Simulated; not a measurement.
# BPd2: a trial structure relaxed, part 2 of 2

Aim: relax BPd2 from this start, cadmium chloride type (R-3m, No. 166), and see where it ends.

DFT PBE, scalar-relativistic, plane waves, PAW. The steps go on from the part before.

## (4) Changing settings: structure, ecutwfc 600 eV, dr2_threshold 1.0e-11

File input.yaml:

```yaml
crystal:
  lattice:
    - [1.6053248789, 0.926834751, 4.3642399622]
    - [-1.6053248789, 0.926834751, 4.3642399622]
    - [0.0, -1.853669502, 4.3642399622]
  atoms:
    - { symbol: B, position: [0.0, 0.0, 0.0] }
    - { symbol: Pd, position: [0.7489182919, 0.7489182919, 0.7489182919] }
    - { symbol: Pd, position: [0.2510817081, 0.2510817081, 0.2510817081] }
basis:
  ecutwfc: "600 eV"
kpoints:
  mp_grid: { grid: [18, 18, 18] }
hamiltonian:
  xc: pbe
scf:
  occupations: { method: gaussian, width: 0.1 }
  convergence: { dr2_threshold: 1.0e-11 }
output:
  forces: true
  eigenvalues: true
  stress: true
```

Launch:

```
$ dft run input.yaml --threads 1 --pin off --max-ram 2560MiB --backend cpu --events-out ev --progress --plain --runs-dir out
```

What it wrote (excerpt; [...] marks lines left out):

```text
Warning: RAYON_NUM_THREADS=1 ignored (pool sized by the plan → 1); use --threads N
[...]
Pseudopotentials: kind: paw
Pseudopotential: B, paw, valence charge 3, recommended cutoff 420 eV (normal), B.paw
Pseudopotential: Pd, paw, valence charge 18, recommended cutoff 420 eV (normal), Pd.paw
Functional definition: PBE
[...]
Crystal: 3 atoms, lattice volume = 38.961 Å³
Basis set: ecut = 600 eV, 1283 PW (Γ), FFT grids on a1−a3, a2−a3, a3, exchange–correlation on 54×54×80 points (8 copies of the dense FFT grid, shifted against one another)
Bands: 24, of which v1, the nominal top of the filled ones, is band 20 counted from 1 (19 counted from 0)
Symmetry: 12 space group operations
Space group: R-3m (ITA 166), of the structure as read, at distance tolerance 3.4e-5 Å
k-points: 580 of 5832
[...]
SCF iter   1: F=—  HF=-14102.244892 eV  |F-HF|=—  |Δ(HF+E_count)|=         —  Δρ=5.30e-3  dr2=1.54e-2  ethr=1.77e-3  ⟨swp⟩=5.5  Hψ=60477  notcnv=0
[...]
SCF iter  10: F=-14102.242313 eV  HF=-14102.242313 eV  |F-HF|=1.82e-12  |Δ(HF+E_count)|=  1.82e-12  Δρ=6.07e-8  dr2=1.38e-12  ethr=1.00e-12  ⟨swp⟩=6.0  Hψ=58175  notcnv=0
[...]
SCF converged after 10 iterations
Free energy (F): -14102.242313 eV
[...]
E sigma→0 (E₀):  -14102.240348 eV
Entropy (-TS):   -0.003931 eV (-1.310 meV/atom)
Fermi energy:    17.394900 eV
[...]
--- Forces (eV/Å), atoms counted from 1 ---
  atom   1  B      0.00000000     0.00000000     0.00000000
  atom   2  Pd     0.00000000    -0.00000000    -0.00385417
  atom   3  Pd     0.00000000     0.00000000     0.00385417
[...]
--- Stress (GPa, compression-positive) ---
       -0.003774      -0.000000      -0.000000
       -0.000000      -0.003774      -0.000000
       -0.000000      -0.000000      -0.077951
  P = ⅓ Tr σ = -0.0285 GPa (-0.285 kbar)
--- Band table (eV; the first three rows and the last of 580) ---
[... band rows left out ...]
[...]
```

Wall time 21 s (1 thread of Intel Xeon 6975P-C (Granite Rapids), shared host); peak memory 0.88 GiB.

```
    run     ending  energy change  pressure (GPa)  gap (eV)  force (eV/Å)  cycles  time
 step 3  converged              0             0.0      0.00          0.00       -  68 s
variant  converged  -2.5 meV/atom             0.0      0.00          0.00      10  21 s
```

Changing the cutoff and convergence setting moves the energy by -2.5 meV/atom. More plane waves (600 against 420 eV) lower the energy, so the reference carries about that much basis error.

## (5) Results

What follows sums up all 2 parts. Changes of volume or cell count from the first structure of part 1.

Formation energies count from the elements, computed with the same settings in runs not shown here.

| quantity | value |
| --- | --- |
| cell (conventional) | a = 3.211 Å, b = 3.211 Å, c = 13.093 Å, α = 90.00°, β = 90.00°, γ = 120.00° |
| space group | R-3m (No. 166) |
| volume | 12.99 Å³/atom |
| gap on the mesh | none (metal) |
| formation energy from the elements | -0.205 eV/atom |

The space group stayed R-3m, and from the first guess the volume went from 12.69 to 12.99 Å³/atom. With -0.21 eV/atom it lies under the elements, which doesn't yet make it stable against other compounds of them.
